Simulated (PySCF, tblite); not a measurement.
# C₃H₈F₂Ge: geometry, infrared bands and NMR shifts

Aim: predict the infrared bands and NMR shifts of C₃H₈F₂Ge (`C[CH2][GeH2][CH](F)F`).

The runs use tblite 0.8.0 and PySCF 2.14.0, with density-fitted response routines of our own; the level of theory stands in each step. All values are computed, except where a source is named. Atoms count from 0, in the outputs and in this text.

### 1 The molecule as given

14 atoms, charge 0, multiplicity 1; geometry from: force field or distance geometry start.

Bonds of the start (Å): C0–C1 1.50, C1–Ge2 1.96, Ge2–C3 1.95, C3–F4 1.40, C3–F5 1.38, C0–H6 1.11, C0–H7 1.10, C0–H8 1.12, C1–H9 1.13, C1–H10 1.11, Ge2–H11 1.54, Ge2–H12 1.55, C3–H13 1.11.

### 2 Geometry optimisation with GFN2-xTB

Job settings and geometry (Å):

```
{"job": {"kind": "relax", "xc": "GFN2-xTB", "basis": "xTB"}, "charge": 0, "multiplicity": 1}
C     -2.069900    -0.217500     0.220500
C     -0.841200     0.537300    -0.177100
Ge     0.688000    -0.645100    -0.516800
C      2.218100     0.241600     0.300500
F      1.898900     0.365900     1.657000
F      2.259300     1.493900    -0.283100
H     -1.873300    -1.119400     0.832000
H     -2.656300    -0.453700    -0.677900
H     -2.697800     0.470100     0.845300
H     -0.593400     1.211500     0.690200
H     -0.975600     1.157200    -1.084900
H      0.491600    -2.054700     0.069600
H      0.990600    -0.668300    -2.038300
H      3.160400    -0.319400     0.140800
```

Run with:

```bash
$ OMP_NUM_THREADS=1 python probes_run.py task.json out
```

One launch serves the whole session: the jobs run in the order shown.

Log:

```text
step      E/eV     max force
  0    -594.86051    1.786
  1    -595.00862    0.851
  2    -595.09611    0.659
  3    -595.14122    0.528
  4    -595.16466    0.348
  5    -595.17616    0.363
  6    -595.19375    0.489
  7    -595.20738    0.377
  8    -595.21589    0.206
  9    -595.21991    0.170
 10    -595.22271    0.151
 11    -595.22562    0.158
 12    -595.22828    0.149
 13    -595.23033    0.131
 14    -595.23214    0.136
 15    -595.23419    0.130
 16    -595.23624    0.146
 17    -595.23784    0.105
 18    -595.23904    0.125
 19    -595.24031    0.132
 20    -595.24212    0.173
 21    -595.24446    0.201
 22    -595.24681    0.142
 23    -595.24887    0.134
 24    -595.25096    0.125
 25    -595.25312    0.148
 26    -595.25504    0.123
 27    -595.25644    0.087
 28    -595.25757    0.086
 29    -595.25899    0.157
 30    -595.26106    0.208
 31    -595.26337    0.176
 32    -595.26527    0.102
 33    -595.26673    0.096
 34    -595.26806    0.105
 35    -595.26955    0.128
 36    -595.27105    0.096
 37    -595.27185    0.108
 38    -595.27235    0.110
 39    -595.27296    0.070
 40    -595.27352    0.056
 41    -595.27407    0.048
 42    -595.27456    0.053
 43    -595.27489    0.042
 44    -595.27511    0.036
 45    -595.27530    0.036
 46    -595.27552    0.047
 47    -595.27572    0.041
 48    -595.27589    0.045
 49    -595.27605    0.041
 50    -595.27625    0.055
 51    -595.27648    0.061
 52    -595.27670    0.037
 53    -595.27685    0.026
 54    -595.27695    0.033
 55    -595.27705    0.054
 56    -595.27721    0.060
 57    -595.27738    0.042
 58    -595.27751    0.027
 59    -595.27761    0.027
 60    -595.27772    0.045
 61    -595.27788    0.056
 62    -595.27809    0.045
 63    -595.27830    0.046
 64    -595.27853    0.051
 65    -595.27884    0.057
 66    -595.27928    0.080
 67    -595.27976    0.071
 68    -595.28018    0.050
 69    -595.28059    0.049
 70    -595.28108    0.075
 71    -595.28197    0.116
 72    -595.28325    0.128
 73    -595.28456    0.090
 74    -595.28546    0.066
 75    -595.28603    0.061
 76    -595.28622    0.092
 77    -595.28695    0.061
 78    -595.28736    0.034
 79    -595.28770    0.048
 80    -595.28793    0.051
 81    -595.28839    0.059
 82    -595.28924    0.072
 83    -595.29044    0.087
 84    -595.29158    0.090
 85    -595.29239    0.071
 86    -595.29310    0.063
 87    -595.29386    0.051
 88    -595.29460    0.057
 89    -595.29507    0.103
 90    -595.29514    0.071
 91    -595.29580    0.039
 92    -595.29617    0.043
 93    -595.29651    0.038
 94    -595.29686    0.034
 95    -595.29703    0.032
 96    -595.29723    0.036
 97    -595.29733    0.035
 98    -595.29747    0.028
 99    -595.29763    0.029
100    -595.29781    0.028
101    -595.29797    0.033
102    -595.29814    0.036
103    -595.29833    0.037
104    -595.29856    0.032
105    -595.29884    0.037
106    -595.29914    0.046
107    -595.29943    0.035
108    -595.29964    0.034
109    -595.29972    0.061
110    -595.29994    0.031
111    -595.30007    0.018
112    -595.30020    0.013
113    -595.30028    0.021
114    -595.30039    0.022
115    -595.30050    0.030
116    -595.30063    0.032
117    -595.30073    0.023
118    -595.30080    0.022
119    -595.30085    0.016
120    -595.30088    0.012
121    -595.30090    0.007
```

The steps of the relaxation: (not every step is listed)

| step | energy from step 0 (eV) | largest force (eV/Å) |
| --- | --- | --- |
| 0 | 0.0000 | 1.7864 |
| 1 | -0.1481 | 0.8511 |
| 2 | -0.2356 | 0.6587 |
| 3 | -0.2807 | 0.5285 |
| 4 | -0.3042 | 0.3476 |
| 5 | -0.3157 | 0.3629 |
| 6 | -0.3332 | 0.4885 |
| 7 | -0.3469 | 0.3767 |
| 8 | -0.3554 | 0.2065 |
| 18 | -0.3785 | 0.1247 |
| 28 | -0.3971 | 0.0859 |
| 38 | -0.4118 | 0.1098 |
| 48 | -0.4154 | 0.0454 |
| 58 | -0.4170 | 0.0275 |
| 68 | -0.4197 | 0.0504 |
| 78 | -0.4269 | 0.0345 |
| 88 | -0.4341 | 0.0574 |
| 98 | -0.4370 | 0.0276 |
| 108 | -0.4391 | 0.0338 |
| 116 | -0.4401 | 0.0320 |
| 117 | -0.4402 | 0.0234 |
| 118 | -0.4403 | 0.0217 |
| 119 | -0.4403 | 0.0158 |
| 120 | -0.4404 | 0.0120 |
| 121 | -0.4404 | 0.0067 |

Distances of close pairs at the start and the end, largest changes first:

| bond | before (Å) | after (Å) | change (Å) |
| --- | --- | --- | --- |
| Ge2–C3 | 1.948 | 2.011 | +0.063 |
| Ge2–H12 | 1.551 | 1.505 | -0.046 |
| C3–F4 | 1.399 | 1.362 | -0.037 |
| Ge2–H11 | 1.539 | 1.504 | -0.035 |
| C1–H9 | 1.126 | 1.092 | -0.034 |
| C0–H8 | 1.121 | 1.088 | -0.033 |
| C0–C1 | 1.496 | 1.524 | +0.028 |
| C3–F5 | 1.382 | 1.362 | -0.020 |

The end geometry stands in the next job.

### 3 Vibrational analysis with GFN2-xTB

Job settings and geometry (Å):

```
{"job": {"kind": "ir", "xc": "GFN2-xTB", "basis": "xTB"}, "charge": 0, "multiplicity": 1}
C     -2.237692    -0.151185    -0.037620
C     -0.871421     0.483225     0.194547
Ge     0.642376    -0.695362    -0.291759
C      2.349562     0.295041     0.092418
F      2.420128     0.557708     1.426880
F      2.312619     1.505198    -0.531645
H     -2.350277    -1.055493     0.557875
H     -2.364290    -0.417586    -1.085484
H     -3.030471     0.541802     0.238022
H     -0.761883     0.761921     1.245077
H     -0.783981     1.401919    -0.390073
H      0.704440    -1.971681     0.502149
H      0.677670    -1.068491    -1.749360
H      3.292540    -0.187489    -0.193193
```

Log:

```text
mode    cm-1     km/mol
  1      34.3      1.41
  2      50.0      0.71
  3      71.0      2.33
  4     175.8      0.85
  5     213.0      1.46
  6     213.5      4.41
  7     299.0     31.16
  8     401.0     38.90
  9     481.7     13.00
 10     531.9     14.20
 11     578.7     17.54
 12     586.9     30.00
 13     669.7    235.59
 14     740.5     38.70
 15     823.0    193.37
 16     975.3      0.07
 17     992.2    158.53
 18    1009.1     11.27
 19    1052.5     67.34
 20    1069.5     30.71
 21    1200.9     45.73
 22    1224.1      5.57
 23    1257.1      3.69
 24    1264.5      3.77
 25    1413.2      1.89
 26    1445.2      0.99
 27    1497.4      2.06
 28    1499.4      5.39
 29    1951.1    236.09
 30    2015.8    494.61
 31    2895.7     34.65
 32    2946.8     23.13
 33    2958.5     19.18
 34    3017.5     39.67
 35    3019.5     35.59
 36    3025.9     23.53
```

Which atoms move in the most intense modes:

| cm⁻¹ | km/mol | atoms |
| --- | --- | --- |
| 670 | 235.6 | H12 42 %, H11 38 % |
| 823 | 193.4 | H11 49 %, H12 49 % |
| 992 | 158.5 | C3 56 %, F5 16 %, F4 16 % |
| 1052 | 67.3 | C3 44 %, F4 16 %, F5 15 % |
| 1201 | 45.7 | H13 75 %, C3 22 % |
| 1951 | 236.1 | H12 53 %, H11 46 % |
| 2016 | 494.6 | H11 53 %, H12 46 % |
| 3018 | 39.7 | H6 49 %, H7 41 % |

### 4 NMR shieldings: PBE0/pcSseg-1

Settings changed since step 3:

```diff
@@ -1,2 +1,2 @@
-{"job": {"kind": "ir", "xc": "GFN2-xTB", "basis": "xTB"}, "charge": 0, "multiplicity": 1}
+{"job": {"kind": "nmr", "xc": "PBE0", "basis": "pcSseg-1"}, "charge": 0, "multiplicity": 1}
 C     -2.237692    -0.151185    -0.037620
```

Level: GIAO PBE0/pcSseg-1 NMR shielding, non-relativistic, gas phase.

Log:

```text
coarse grid: 53336 points
cycle   1  E = -2394.8415741962  dE = -2.335e-01  |g| = 1.067e+00  |ddm| = 3.237e+00
cycle   2  E = -2394.7322769755  dE =  1.093e-01  |g| = 1.308e+00  |ddm| = 1.160e+00
cycle   3  E = -2394.9576862139  dE = -2.254e-01  |g| = 1.478e-01  |ddm| = 7.641e-01
cycle   4  E = -2394.9609302383  dE = -3.244e-03  |g| = 5.533e-02  |ddm| = 9.155e-02
cycle   5  E = -2394.9612586878  dE = -3.284e-04  |g| = 5.833e-03  |ddm| = 2.971e-02
cycle   6  E = -2394.9612647874  dE = -6.100e-06  |g| = 1.377e-03  |ddm| = 6.697e-03
final grid: 112848 points
cycle   7  E = -2394.9613219122  dE =  1.669e-07  |g| = 1.662e-03  |ddm| = 2.775e-03
cycle   8  E = -2394.9613214603  dE =  4.519e-07  |g| = 2.198e-03  |ddm| = 3.045e-03
cycle   9  E = -2394.9613225907  dE = -1.130e-06  |g| = 1.106e-04  |ddm| = 1.682e-03
cycle  10  E = -2394.9613225925  dE = -1.840e-09  |g| = 1.371e-05  |ddm| = 9.011e-05
cycle  11  E = -2394.9613225926  dE = -4.457e-11  |g| = 2.708e-06  |ddm| = 1.437e-05
converged SCF energy = -2394.9613225926

GIAO shielding tensors (ppm)
atom      isotropic    diamagn.    paramagn.     s11        s22        s33       span
  0 C      175.160     245.597     -70.437    168.457    168.536    188.488     20.031
  1 C      181.425     250.360     -68.935    172.462    179.602    192.210     19.748
  2 Ge    1480.927    2755.800   -1274.873   1403.717   1456.085   1582.979    179.262
  3 C       57.429     242.955    -185.526     32.929     66.684     72.674     39.744
  4 F      314.759     474.941    -160.181    183.383    313.664    447.231    263.848
  5 F      315.342     475.310    -159.968    185.991    314.084    445.949    259.957
  6 H       30.606      29.234       1.372     25.529     29.108     37.181     11.652
  7 H       30.623      29.243       1.380     25.525     29.155     37.188     11.663
  8 H       30.131      27.736       2.395     24.856     27.255     38.283     13.427
  9 H       30.286      31.457      -1.171     24.212     29.803     36.844     12.632
 10 H       30.276      31.448      -1.172     24.154     29.832     36.843     12.689
 11 H       27.756      29.568      -1.812     21.556     22.729     38.983     17.427
 12 H       27.737      29.598      -1.861     21.543     22.695     38.974     17.430
 13 H       25.091      27.484      -2.392     22.617     24.163     28.494      5.877
```

Run time: 30 s. Hardware: 1 thread of Arm Neoverse V1, shared host; peak memory 0.82 GiB.

The references, computed at this level on geometries of the same kind, shield at (ppm): ¹H TMS 31.72, ¹³C TMS 186.9, ¹⁹F CFCl3 170.9, ⁷³Ge GeMe4 1331. Their shielding less the atom's gives the shift. The references are single molecules in the gas phase, so shifts against H2O, NH3, PH3, H3PO4 or CFCl3 are not on the usual liquid scales and can be off by tens of ppm. Atoms listed in one row are averaged.

| atoms | environment | σ (ppm) | δ (ppm) |
| --- | --- | --- | --- |
| C3 | sp3 CH bonded to 2 F and Ge | 57.4 | 129.5 |
| C0 | methyl carbon | 175.2 | 11.8 |
| C1 | sp3 CH2 bonded to Ge | 181.4 | 5.5 |
| H13 | hydrogen on an sp3 CH bonded to 2 F and Ge | 25.09 | 6.63 |
| H11, H12 | hydrogen on a germanium bonded to 2 C | 27.75 | 3.97 |
| H9, H10 | hydrogen on an sp3 CH2 bonded to Ge | 30.28 | 1.44 |
| H6, H7, H8 | hydrogen on a methyl carbon | 30.45 | 1.26 |
| Ge2 | germanium bonded to 2 C, 2 H | 1481 | -150 |
| F4, F5 | fluorine of a CF2 group | 315.1 | -144.1 |

The run also stored atomic charges by several schemes (e):

| atoms | Mulliken | IAO | Hirshfeld | ESP fit |
| --- | --- | --- | --- | --- |
| C0 | -0.27 | -0.41 | -0.12 | -0.36 |
| C1 | -0.53 | -0.48 | -0.14 | 0.14 |
| Ge2 | 0.39 | 0.61 | 0.33 | 0.16 |
| C3 | 0.27 | 0.21 | 0.06 | 0.14 |
| F4, F5 | -0.31 | -0.31 | -0.12 | -0.20 |

Mayer bond orders: C0–C1 1.04, C1–Ge2 0.98, Ge2–C3 0.84, C3–F4 0.90, C3–F5 0.91.

The fields below are evaluated on a grid from the run's orbitals.

Frontier orbitals at PBE0/pcSseg-1, with the share of their density that lies nearest to each atom:

| orbital | energy (eV) | lies on |
| --- | --- | --- |
| HOMO | -8.11 | C3 25 %; Ge2 15 %; F4, F5 about 13 % each |
| LUMO | 0.81 | H11, H12 about 14 % each; Ge2 14 %; H6, H7 about 9 % each |

ELF in a plane through or near 6 of the atoms.

Ten even steps from '0' (0.00) to '9' (1.00):
```
0000000000000000000000000000
0000000000000000000000000000
0000000000000000000000000000
0000000000000000000000000000
0000000000000000000000000000
0000000000000001100013100000
0000000000000034410289810000
0000000111000146531799960000
0000001333211453276899970000
0001467483843681294399830000
0004999959814258662143100000
0004999967343614125651000000
0000899612226412003421000000
0000143001221221000100000000
0000000000123320000000000000
0000000000011110000000000000
0000000000000000000000000000
0000000000000000000000000000
0000000000000000000000000000
0000000000000000000000000000
```
The map spans 11.7 Å across and 8.6 Å up, centred on the molecule. Atoms in the plane (x, y in Å): C0 (2.2, 0.0), C1 (0.8, 0.6), Ge2 (-0.6, -0.8), C3 (-2.4, 0.2), H8 (3.0, 0.8), H13 (-3.3, -0.4).

On the surface of density 0.002 e/bohr³ the electrostatic potential runs from -0.95 V near F4 to 1.16 V near H13.

### 5 What came out

```
                                                                 quantity                       value
                                strongest single infrared mode (GFN2-xTB)       2016 cm⁻¹, 495 km/mol
                                             zero-point energy (GFN2-xTB)               62.3 kcal/mol
                                   ¹³C shifts against TMS (PBE0/pcSseg-1)        129.5, 11.8, 5.5 ppm
   ¹H shifts against TMS (PBE0/pcSseg-1, means over atoms taken as alike)  6.63, 3.97, 1.44, 1.26 ppm
                                ⁷³Ge shifts against GeMe4 (PBE0/pcSseg-1)                    -150 ppm
¹⁹F shifts against CFCl3 (PBE0/pcSseg-1, means over atoms taken as alike)                  -144.1 ppm
                                    surface potential, least and greatest          -0.95 V and 1.16 V
```

What this shows: Relaxing lowered the energy by 0.440 eV in 121 steps; the close pair that moved most is Ge2–C3, from 1.948 to 2.011 Å. All 36 modes are real, so the xTB geometry is a minimum. The strongest single mode, at 2016 cm⁻¹, moves mainly H11 and H12. GFN2-xTB is a fitted tight-binding method: band positions and strengths are rough. Its intensities can rank the bands wrongly. H13 (hydrogen on an sp3 CH bonded to 2 F and Ge) lies farthest downfield among hydrogen, at 6.63 ppm; its carbon carries F, which withdraws density. At PBE0/pcSseg-1: Shielding is most anisotropic at F4, F5 (span 262 ppm, paramagnetic term -160 ppm). Spin-orbit coupling is left out, which matters for shieldings and couplings at and beside the heavy atoms.
